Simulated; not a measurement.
# LiInPS4 (element-swapped structure): how the settings move a single-point run, part 2 of 2

Question: which choices in the input matter for LiInPS4 (element-swapped structure)?

Reference level DFT PBE, plane waves, PAW, scalar-relativistic, no spin polarisation. The steps go on from the part before.

**5. The same system, input altered**

The input, input.yaml:

```yaml
crystal:
  lattice:
    - [0.0, 5.901859, 0.0]
    - [5.901859, 0.0, 0.0]
    - [2.950929, 2.950929, -4.584278]
  atoms:
    - { symbol: P, position: [0.75, 0.25, 0.5] }
    - { symbol: Li, position: [0.5, 0.5, 0.0] }
    - { symbol: S, position: [0.412, 0.9223, 0.7304] }
    - { symbol: S, position: [0.0777, 0.1424, 0.2696] }
    - { symbol: S, position: [0.8576, 0.3473, 0.7304] }
    - { symbol: S, position: [0.6527, 0.588, 0.2696] }
    - { symbol: In, position: [0.0, 0.0, 0.0] }
  symmetry: { detect: false }
kpoints:
  mp_grid: { grid: [1, 1, 1], shift: [0, 0, 0] }
magnetization:
  spin_polarized: false
scf:
  occupations: { method: gaussian, width: 0.1565 }
hamiltonian:
  pseudopotentials: { kind: paw }
  xc: pbe
basis:
  ecutwfc: 420
output:
  forces: true
  stress: true
  eigenvalues: true
```

Started as:

```bash
$ dft run input.yaml --threads 1 --pin off --max-ram 2560MiB --backend cpu --events-out ev --progress --plain --runs-dir out
```

The log of the run, shortened:

```text
Warning: RAYON_NUM_THREADS=1 ignored (pool sized by the plan → 1); use --threads N
[...]
Pseudopotentials: kind: paw
Pseudopotential: P, paw, valence charge 5, recommended cutoff 420 eV (normal), P.paw
Pseudopotential: Li, paw, valence charge 3, recommended cutoff 420 eV (normal), Li.paw
Pseudopotential: S, paw, valence charge 6, recommended cutoff 420 eV (normal), S.paw
Pseudopotential: In, paw, valence charge 13, recommended cutoff 420 eV (normal), In.paw
Functional definition: PBE
[...]
Crystal: 7 atoms, lattice volume = 159.679 Å³
Basis set: ecut = 420 eV, 3119 PW (Γ), exchange–correlation on 80×80×90 points (8 copies of the dense FFT grid, shifted against one another)
Bands: 30, of which v1, the nominal top of the filled ones, is band 23 counted from 1 (22 counted from 0)
Symmetry: 1 space group operations
k-points: 1
[...]
SCF iter  10: F=-10169.547009 eV  HF=-10169.547009 eV  |F-HF|=3.56e-8  |Δ(HF+E_count)|=   1.50e-8  Δρ=4.47e-6  dr2=6.50e-8  ethr=2.22e-10  ⟨swp⟩=7.0  Hψ=115  notcnv=0
[...]
SCF converged after 10 iterations
Free energy (F): -10169.547009 eV
[...]
E sigma→0 (E₀):  -10169.502854 eV
Entropy (-TS):   -0.088308 eV (-12.615 meV/atom)
Fermi energy:    6.479710 eV
[...]
--- Forces (eV/Å), atoms counted from 1 ---
  atom   1  P     -0.00002289    -0.00000737     0.00000220
  atom   2  Li    -0.00000201     0.00001630     0.00000176
  atom   3  S     -1.57714817     0.40196381     1.23937419
  atom   4  S      0.40195566     1.57715788    -1.23937201
  atom   5  S      1.57716537    -0.40194755     1.23935520
  atom   6  S     -0.40194732    -1.57716655    -1.23936058
  atom   7  In     0.00001835    -0.00000292    -0.00001210
[...]
--- Stress (GPa, compression-positive) ---
        9.785488      -0.000004       0.000001
       -0.000009       9.785479      -0.000023
        0.000001      -0.000023       1.652999
  P = ⅓ Tr σ = 7.0747 GPa (70.747 kbar)
--- Band table (eV) ---
[... band rows left out ...]
```

Wall time 1.6 s (1 thread of Arm Neoverse V1, shared host); peak memory 0.33 GiB.

**6. A look at that input**

The program finished normally. Convergence says nothing about whether the input makes sense.

In the input, kpoints.mp_grid.grid is [1, 1, 1]. One k-point can't sample the Brillouin zone of so small a cell.

To undo it: set kpoints.mp_grid.grid to [4, 4, 4].

Changing the use of symmetry and k-point mesh moves the energy by -65.0 meV/atom, and the pressure goes from 6.6 to 7.1 GPa and the largest force goes from 1.24 to 2.05 eV/Å. The energy is not variational in the mesh, so the sign tells nothing. Of the settings changed, the mesh is the one that moves energies this far. Cost: 10 SCF cycles against 8, 1.6 s against 6.5 s.

**7. Changing settings: mp_grid.grid [3, 3, 3], scf.algorithm density_mixing**

The input, input.yaml:

```yaml
crystal:
  lattice:
    - [0.0, 5.901859, 0.0]
    - [5.901859, 0.0, 0.0]
    - [2.950929, 2.950929, -4.584278]
  atoms:
    - { symbol: P, position: [0.75, 0.25, 0.5] }
    - { symbol: Li, position: [0.5, 0.5, 0.0] }
    - { symbol: S, position: [0.412, 0.9223, 0.7304] }
    - { symbol: S, position: [0.0777, 0.1424, 0.2696] }
    - { symbol: S, position: [0.8576, 0.3473, 0.7304] }
    - { symbol: S, position: [0.6527, 0.588, 0.2696] }
    - { symbol: In, position: [0.0, 0.0, 0.0] }
  symmetry: { tolerance: 0.0003 }
kpoints:
  mp_grid: { grid: [3, 3, 3], shift: [0, 0, 0] }
magnetization:
  spin_polarized: false
scf:
  occupations: { method: gaussian, width: 0.1565 }
  algorithm: density_mixing
hamiltonian:
  pseudopotentials: { kind: paw }
  xc: pbe
basis:
  ecutwfc: 420
output:
  forces: true
  stress: true
  eigenvalues: true
```

Started as:

```bash
$ dft run input.yaml --threads 1 --pin off --max-ram 2560MiB --backend cpu --events-out ev --progress --plain --runs-dir out
```

The log of the run, shortened:

```text
Warning: RAYON_NUM_THREADS=1 ignored (pool sized by the plan → 1); use --threads N
[...]
[... 6 set-up lines as earlier in the session ...]
[...]
Crystal: 7 atoms, lattice volume = 159.679 Å³
Basis set: ecut = 420 eV, 3119 PW (Γ), exchange–correlation on 80×80×90 points (8 copies of the dense FFT grid, shifted against one another)
Bands: 30, of which v1, the nominal top of the filled ones, is band 23 counted from 1 (22 counted from 0)
[... 2 set-up lines as earlier in the session ...]
[...]
SCF iter   8: F=-10169.116253 eV  HF=-10169.116253 eV  |F-HF|=9.87e-9  |Δ(HF+E_count)|=   4.25e-8  Δρ=1.87e-6  dr2=6.96e-9  ethr=2.22e-10  ⟨swp⟩=8.5  Hψ=841  notcnv=0
[...]
SCF converged after 8 iterations
Free energy (F): -10169.116253 eV
[...]
E sigma→0 (E₀):  -10169.095704 eV
Entropy (-TS):   -0.041098 eV (-5.871 meV/atom)
Fermi energy:    6.614435 eV
[...]
--- Forces (eV/Å), atoms counted from 1 ---
  atom   1  P     -0.00000000    -0.00000000    -0.00000000
  atom   2  Li     0.00000000     0.00000000     0.00000000
  atom   3  S     -1.23079781    -0.04114201     0.07201141
  atom   4  S     -0.04114202     1.23079781    -0.07201141
  atom   5  S      1.23079782     0.04114202     0.07201127
  atom   6  S      0.04114201    -1.23079782    -0.07201128
  atom   7  In     0.00000000     0.00000000    -0.00000000
[...]
--- Stress (GPa, compression-positive) ---
        7.124117       0.000002      -0.000000
       -0.000002       7.124117      -0.000000
       -0.000000      -0.000000       5.225362
  P = ⅓ Tr σ = 6.4912 GPa (64.912 kbar)
--- Band table (eV; the first three rows and the last of 6) ---
[...]
```

Wall time 3.6 s (1 thread of Arm Neoverse V1, shared host); peak memory 0.35 GiB.

Changing the k-point mesh and solver moves the energy by -3.5 meV/atom. Sampling errors of the energy have no fixed sign. Of the settings changed, the mesh is the one that moves energies this far. Cost: 3.6 s against 6.5 s. The variant is not converged in its settings.

**8. Side by side**

What follows sums up all 2 parts.

```tsv
run	ending	energy change	pressure (GPa)	gap (eV)	force (eV/Å)	cycles	time
reference	converged	0	6.6	0.00	1.24	8	6.5 s
1: xc_grid 4	converged	0.0 meV/atom	6.6	0.00	1.24	8	8.6 s
2: pseudopotentials.source jth, dispersion d3bj, ecutwfc 300 eV	converged	not comparable	5.0	0.00	1.35	10	5.3 s
3: symmetry.detect false, mp_grid.grid [1, 1, 1], tolerance left out	converged	-65.0 meV/atom	7.1	0.00	2.05	10	1.6 s
4: mp_grid.grid [3, 3, 3], scf.algorithm density_mixing	converged	-3.5 meV/atom	6.5	0.00	1.23	8	3.6 s
```

Residual by cycle in the longest SCF loop of each run; runs are numbered as in the table. The quantity is the density residual dr2, in eV.

```tsv
cycle	reference	run 1	run 2	run 3	run 4
1	0.0395	0.0395	3.47	0.076	0.0378
2	0.00781	0.00781	0.727	0.0343	0.00494
3	0.00207	0.00207	0.157	0.00602	0.00109
4	9.6e-4	9.6e-4	0.0633	0.00201	4.0e-4
5	6.2e-5	6.2e-5	0.0104	2.7e-4	1.7e-5
6	4.9e-6	4.9e-6	8.3e-4	4.3e-5	1.9e-6
7	3.4e-7	3.4e-7	2.3e-5	5.4e-6	1.4e-7
8	1.9e-8	1.9e-8	2.4e-6	8.1e-7	7.0e-9
9	-	-	2.9e-7	2.6e-7	-
10	-	-	1.1e-8	6.5e-8	-
```

Of the converged runs whose energies compare with the reference's, «symmetry.detect false, mp_grid.grid [1, 1, 1], tolerance left out» moves the energy most (-65.0 meV/atom) and «xc_grid 4» least (0.0 meV/atom). Run 2 ran under the cutoff that the potentials recommend, as the log warns, so basis error is mixed into its values. Of the variants the dearest is «xc_grid 4» (8.6 s), the cheapest «symmetry.detect false, mp_grid.grid [1, 1, 1], tolerance left out» (1.6 s), on a shared host.

The reference is no final answer either: it is run without spin, though an odd electron count or open d shells could carry moments; its mesh is coarse for a cell with so small a gap or none; the structure is made up and not relaxed.
